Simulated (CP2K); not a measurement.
**BGePNH7 (SMILES B[P](N)[GeH3]) at MNDO**

What is the energy difference between two shapes of BGePNH7 at MNDO? 

The calculation is run with CP2K 2026.2.

2 further runs of the same task are left out: 2 set aside as unsound or not needed.

### Step 1. The structure to begin with

BGePNH7 has 11 atoms, charge 0, and is taken as a singlet. SMILES: `B[P](N)[GeH3]`. The shape comes from a force field and isn't a relaxed structure. This is one conformer, not always the lowest.

Bond lengths: B1–P2 1.896 Å, P2–N3 1.776 Å, P2–Ge4 2.350 Å, B1–H5 1.236 Å, B1–H6 1.191 Å, N3–H7 1.096 Å, N3–H8 1.047 Å, Ge4–H9 1.531 Å, Ge4–H10 1.544 Å, Ge4–H11 1.486 Å. Some angles: B1–P2–N3 94.2°, B1–P2–Ge4 92.6°, N3–P2–Ge4 95.1°, P2–B1–H5 119.3°, P2–B1–H6 124.2°, P2–N3–H7 110.6°, P2–N3–H8 109.2°, P2–Ge4–H9 105.4°, P2–Ge4–H10 106.3°, P2–Ge4–H11 108.8°.

### Step 2. Energy and forces at MNDO

molecule.xyz

```xyz
11

B     -0.965000     1.500900     0.119900
P     -1.166600    -0.380500     0.234200
N     -0.221200    -0.522800     1.730400
Ge     0.654300    -0.769700    -1.199500
H     -1.328500     2.087700    -0.905900
H     -0.631500     2.194700     1.028100
H      0.759200    -0.046600     1.614200
H      0.050100    -1.523600     1.872300
H      0.143700    -0.437800    -2.603700
H      0.991400    -2.270900    -1.075900
H      1.779500     0.111800    -0.793600
```

calc.inp

```
&GLOBAL
  PROJECT calc
  RUN_TYPE ENERGY_FORCE
  PRINT_LEVEL MEDIUM
&END

&FORCE_EVAL
  METHOD Quickstep
  &DFT
    &QS
      METHOD MNDO
      EPS_DEFAULT 1.0E-10
      &SE
        &COULOMB
          CUTOFF [angstrom] 50
          RC_RANGE [angstrom] 0
        &END
        &EXCHANGE
          CUTOFF [angstrom] 50
          RC_RANGE [angstrom] 0
        &END
      &END
    &END
    &POISSON
      PERIODIC NONE
      POISSON_SOLVER ANALYTIC
    &END
    &SCF
      SCF_GUESS ATOMIC
      EPS_SCF 1.0E-06
      MAX_SCF 80
      &DIAGONALIZATION
        ALGORITHM STANDARD
      &END
      &MIXING
        METHOD DIRECT_P_MIXING
        ALPHA 0.4
      &END
    &END
    &PRINT
      &MOMENTS
        PERIODIC F
        REFERENCE COM
        MAX_MOMENT 1
      &END
      &MO ON
        ENERGIES T
        OCCUPATION_NUMBERS T
        NDIGITS 6
        &EACH
          QS_SCF 0
        &END
        ADD_LAST NUMERIC
      &END
      &HIRSHFELD OFF
      &END
    &END
  &END
  &SUBSYS
    &CELL
      ABC 15.1 16.5 16.5
      PERIODIC NONE
    &END
    &TOPOLOGY
      COORD_FILE_NAME molecule.xyz
      COORD_FILE_FORMAT XYZ
      &CENTER_COORDINATES
      &END
    &END
  &END
  &PRINT
    &FORCES ON
    &END
  &END
&END
```

Launch:

```
$ OMP_NUM_THREADS=1 cp2k.psmp -i calc.inp > calc.out 2>&1
```

Log:

```text
CP2K| version string:                                       CP2K version 2026.2
[...]
 GLOBAL| Method name                                                        CP2K
[...]
 GLOBAL| Run type                                                   ENERGY_FORCE
[...]
                             - Atoms:                                         11
[...]
                             - Spherical basis functions:                     23
[...]
 Number of electrons:                                                         24
[...]
     1 P_Mix/Diag. 0.40E+00    0.0     0.87817155       -16.8730327455 -1.69E+01
[...]
    19 DIIS/Diag.  0.13E-06    0.0     0.00000026       -22.4834839975 -1.04E-12
  *** SCF run converged in    19 steps ***
  Core-core repulsion energy [eV]:                           1319.39101027960396
  Core Hamiltonian energy [eV]:                              -911.96421595210359
  Two-electron integral energy [eV]:                        -2038.46701563044303
  Electronic energy [eV]:                                   -1931.19772376732521
  Total energy [eV]:                                         -611.80671348772125
  Atomic reference energy [eV]:                               613.19324565003978
  Heat of formation [kcal/mol]:                                31.97419378291999
[...]
 SE_DIPOLE| Moment [Debye]         -3.84504523       0.54178115       2.20609871
 SE_DIPOLE| Derivative [a.u.]       0.00000000       0.00000000       0.00000000
 ENERGY| Total FORCE_EVAL ( QS ) energy [hartree]            -22.483483997463779
 FORCES| Atomic forces [hartree/bohr]
 FORCES|   Atom     x               y               z               |f|
 FORCES|      1 -3.39410057E-02 -5.52545203E-03 -2.00829241E-02   3.98226861E-02
 FORCES|      2  6.94652758E-02  5.16697982E-02  4.04065179E-02   9.55399355E-02
 FORCES|      3  3.21707099E-02 -1.05156713E-02 -2.06893553E-02   3.96684174E-02
 FORCES|      4 -1.08963407E-02 -1.66639919E-02 -2.63878378E-02   3.30565705E-02
 FORCES|      5  1.35693732E-02 -2.21853736E-02  3.00679810E-02   3.97542724E-02
 FORCES|      6 -3.78644730E-05 -1.46689768E-02 -1.39729363E-02   2.02589057E-02
 FORCES|      7 -5.75385931E-02 -2.62647238E-02  3.76014140E-03   6.33613769E-02
 FORCES|      8 -1.53096214E-02  3.03695087E-02 -6.99551161E-03   3.47221651E-02
 FORCES|      9  7.47327593E-03 -3.16836219E-03  1.42958093E-02   1.64395418E-02
 FORCES|     10 -2.76483258E-03  1.94122801E-02 -5.49297602E-05   1.96082620E-02
 FORCES|     11 -2.19037679E-03 -2.45903545E-03 -3.46954719E-04   3.31134163E-03
 FORCES| Sum     1.94289029E-16  4.51028104E-16 -1.66533454E-16
 FORCES| Total atomic force                                       5.18563370E-16
[...]
```

It took 1.1 s on 1 thread of AMD EPYC 7R43 (Zen 3), shared host; peak memory 0.18 GiB.

### Step 3. The distorted shape, same level

molecule.xyz

```xyz
11

B     -0.951189     1.548727     0.085565
P     -1.115674    -0.411782     0.224405
N     -0.242171    -0.513340     1.742769
Ge     0.642448    -0.751876    -1.226336
H     -1.272524     2.067274    -0.976907
H     -0.698239     2.233606     1.065654
H      0.772705    -0.006719     1.614223
H      0.137305    -1.548716     1.927253
H      0.128112    -0.399083    -2.614624
H      1.092650    -2.335900    -1.109300
H      1.865421    -0.019396    -0.755424
```

mol.inp

```
&FORCE_EVAL
  METHOD Quickstep
  &DFT
    &QS
      METHOD MNDO
      EPS_DEFAULT 1.0E-10
      &SE
        &COULOMB
          CUTOFF [angstrom] 50
          RC_RANGE [angstrom] 0
        &END COULOMB
        &EXCHANGE
          CUTOFF [angstrom] 50
          RC_RANGE [angstrom] 0
        &END EXCHANGE
      &END SE
    &END QS
    &POISSON
      PERIODIC NONE
      POISSON_SOLVER ANALYTIC
    &END POISSON
    &SCF
      SCF_GUESS ATOMIC
      EPS_SCF 1.0E-06
      MAX_SCF 80
      &DIAGONALIZATION
        ALGORITHM STANDARD
      &END DIAGONALIZATION
      &MIXING
        METHOD DIRECT_P_MIXING
        ALPHA 0.4
      &END MIXING
    &END SCF
    &PRINT
      &MOMENTS
        PERIODIC F
        REFERENCE COM
        MAX_MOMENT 1
      &END MOMENTS
      &MO ON
        ENERGIES T
        OCCUPATION_NUMBERS T
        NDIGITS 6
        &EACH
          QS_SCF 0
        &END EACH
        ADD_LAST NUMERIC
      &END MO
      &HIRSHFELD OFF
      &END HIRSHFELD
    &END PRINT
  &END DFT
  &SUBSYS
    &CELL
      ABC 15.1 16.6 16.5
      PERIODIC NONE
    &END CELL
    &TOPOLOGY
      COORD_FILE_NAME molecule.xyz
      COORD_FILE_FORMAT XYZ
      &CENTER_COORDINATES
      &END CENTER_COORDINATES
    &END TOPOLOGY
  &END SUBSYS
  &PRINT
    &FORCES ON
    &END FORCES
  &END PRINT
&END FORCE_EVAL
&GLOBAL
  PROJECT mol
  RUN_TYPE ENERGY_FORCE
  PRINT_LEVEL MEDIUM
&END GLOBAL
```

Launch:

```
$ OMP_NUM_THREADS=1 cp2k.psmp mol.inp > mol.out
```

Log:

```text
CP2K| version string:                                       CP2K version 2026.2
[...]
 GLOBAL| Method name                                                        CP2K
[...]
 GLOBAL| Run type                                                   ENERGY_FORCE
[...]
                             - Atoms:                                         11
[...]
                             - Spherical basis functions:                     23
[...]
 Number of electrons:                                                         24
[...]
     1 P_Mix/Diag. 0.40E+00    0.0     0.86447964       -16.9663862797 -1.70E+01
[...]
    18 DIIS/Diag.  0.97E-07    0.0     0.00000019       -22.4578205253 -4.96E-12
  *** SCF run converged in    18 steps ***
  Core-core repulsion energy [eV]:                           1306.26086549484376
  Core Hamiltonian energy [eV]:                              -909.90133406835230
  Two-electron integral energy [eV]:                        -2014.93581264297859
  Electronic energy [eV]:                                   -1917.36924038984171
  Total energy [eV]:                                         -611.10837489499795
  Atomic reference energy [eV]:                               613.19324565003978
  Heat of formation [kcal/mol]:                                48.07826557920079
[...]
 SE_DIPOLE| Moment [Debye]         -3.36173078      -0.38192103       2.18103355
 SE_DIPOLE| Derivative [a.u.]       0.00000000       0.00000000       0.00000000
 ENERGY| Total FORCE_EVAL ( QS ) energy [hartree]            -22.457820525278507
 FORCES| Atomic forces [hartree/bohr]
 FORCES|   Atom     x               y               z               |f|
 FORCES|      1 -3.08322361E-02 -2.20305674E-02 -1.01067931E-03   3.79077057E-02
 FORCES|      2  5.80228462E-02  6.76240987E-02  3.65054049E-02   9.62928554E-02
 FORCES|      3  7.82607316E-02 -3.54833695E-02 -1.27332167E-02   8.68674071E-02
 FORCES|      4  1.15784553E-02 -4.51862129E-02 -1.89592091E-02   5.03518229E-02
 FORCES|      5  1.27964242E-02 -1.58001545E-02  2.96899506E-02   3.59845317E-02
 FORCES|      6 -1.91704200E-03 -2.02456550E-02 -2.92267298E-02   3.56056643E-02
 FORCES|      7 -7.66012997E-02 -3.44537819E-02  8.25882226E-03   8.43980471E-02
 FORCES|      8 -3.57925838E-02  6.58651908E-02 -1.76925919E-02   7.70218165E-02
 FORCES|      9  7.24585185E-03 -1.45981251E-03  1.22943715E-02   1.43452080E-02
 FORCES|     10 -1.40839337E-02  3.95684685E-02 -3.40764768E-03   4.21382599E-02
 FORCES|     11 -8.67721385E-03  1.60179571E-03 -3.71847482E-03   9.57532478E-03
 FORCES| Sum     2.42861287E-17  1.59594560E-16 -3.88578059E-16
 FORCES| Total atomic force                                       4.20776838E-16
[...]
```

Wall time 1.1 s (1 thread of AMD EPYC 7R43 (Zen 3), shared host); peak memory 0.18 GiB.

### Step 4. Results

Level: MNDO.

```
                                                  quantity          value
                                 first shape: total energy   -22.48348 Eh
                                first shape: dipole moment         4.47 D
                                  first shape: HOMO energy       -9.86 eV
    first shape: heat of formation at this unrelaxed shape  32.0 kcal/mol
                     first shape: largest force on an atom     4.913 eV/Å
                             distorted shape: total energy   -22.45782 Eh
                            distorted shape: dipole moment         4.03 D
                              distorted shape: HOMO energy       -9.90 eV
distorted shape: heat of formation at this unrelaxed shape  48.1 kcal/mol
                 distorted shape: largest force on an atom     4.952 eV/Å
                    energy change with the atoms displaced       0.698 eV
```

In words: With the atoms displaced the energy rises by 0.70 eV (16.1 kcal/mol). The first shape isn't relaxed at this level, so the change isn't measured from a minimum. The largest force (first shape) is 4.91 eV/Å: the shape isn't a stationary point for this species at this level.
